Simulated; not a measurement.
# Y3Ni: the cost of one run

Method: DFT PBE, scalar-relativistic, plane waves, PAW.

1 further run of the same task is left out (it didn't finish).

**1. The system as given**

It takes space group Fm-3m (No. 225, cubic). The conventional cell has a = 7.700 Å, b = 7.700 Å, c = 7.700 Å, α = 90.00°, β = 90.00°, γ = 90.00°. Around Y (site symmetry m-3m) lie 8 Y at 3.33 Å. Y (site symmetry -43m) is surrounded by 4 Y at 3.33 Å and 4 Ni at 3.33 Å. Ni (site symmetry m-3m) is surrounded by 8 Y at 3.33 Å.

Structure file:

```xyz
4
Lattice="0.0000 3.8502 3.8502 3.8502 0.0000 3.8502 3.8502 3.8502 0.0000" Properties=species:S:1:pos:R:3 pbc="T T T"
Y     3.8502    3.8502    3.8502
Y     1.9251    1.9251    1.9251
Y     5.7754    5.7754    5.7754
Ni    0.0000    0.0000    0.0000
```

This is candidate A: BiF3 (D0_3) type (Fm-3m, No. 225).

(A quick probe on a coarse mesh, which set the mesh and smearing, is not shown.)

**3. Coarse relaxation (candidate A)**

Contents of input.yaml:

```yaml
crystal:
  lattice:
    - [0.0, 3.8502463172, 3.8502463172]
    - [3.8502463172, 0.0, 3.8502463172]
    - [3.8502463172, 3.8502463172, 0.0]
  atoms:
    - { symbol: "Y", position: [0.5, 0.5, 0.5] }
    - { symbol: "Y", position: [0.25, 0.25, 0.25] }
    - { symbol: "Y", position: [0.75, 0.75, 0.75] }
    - { symbol: Ni, position: [0.0, 0.0, 0.0] }
basis:
  ecutwfc: 420
kpoints:
  mp_grid: { grid: [4, 4, 4] }
hamiltonian:
  xc: pbe
scf:
  occupations: { method: gaussian, width: 0.1 }
  lower_state_search: "off"
output:
  forces: true
  stress: true
  eigenvalues: true
relax:
  adjacent_minimum: "off"
  f_tol: 0.04
  max_steps: 70
  cell: { stress_tol: 0.4 }
```

Started as:

```
dft run input.yaml --threads 1 --pin off --max-ram 2560MiB --backend cpu --events-out ev --progress --plain --runs-dir out
```

**Question.** How long does this run take on 1 thread of INTEL XEON PLATINUM 8581C at 2.10GHz (Emerald Rapids), shared host, and how much memory does it need?

About 4.1 s, with a peak of 0.45 GiB.
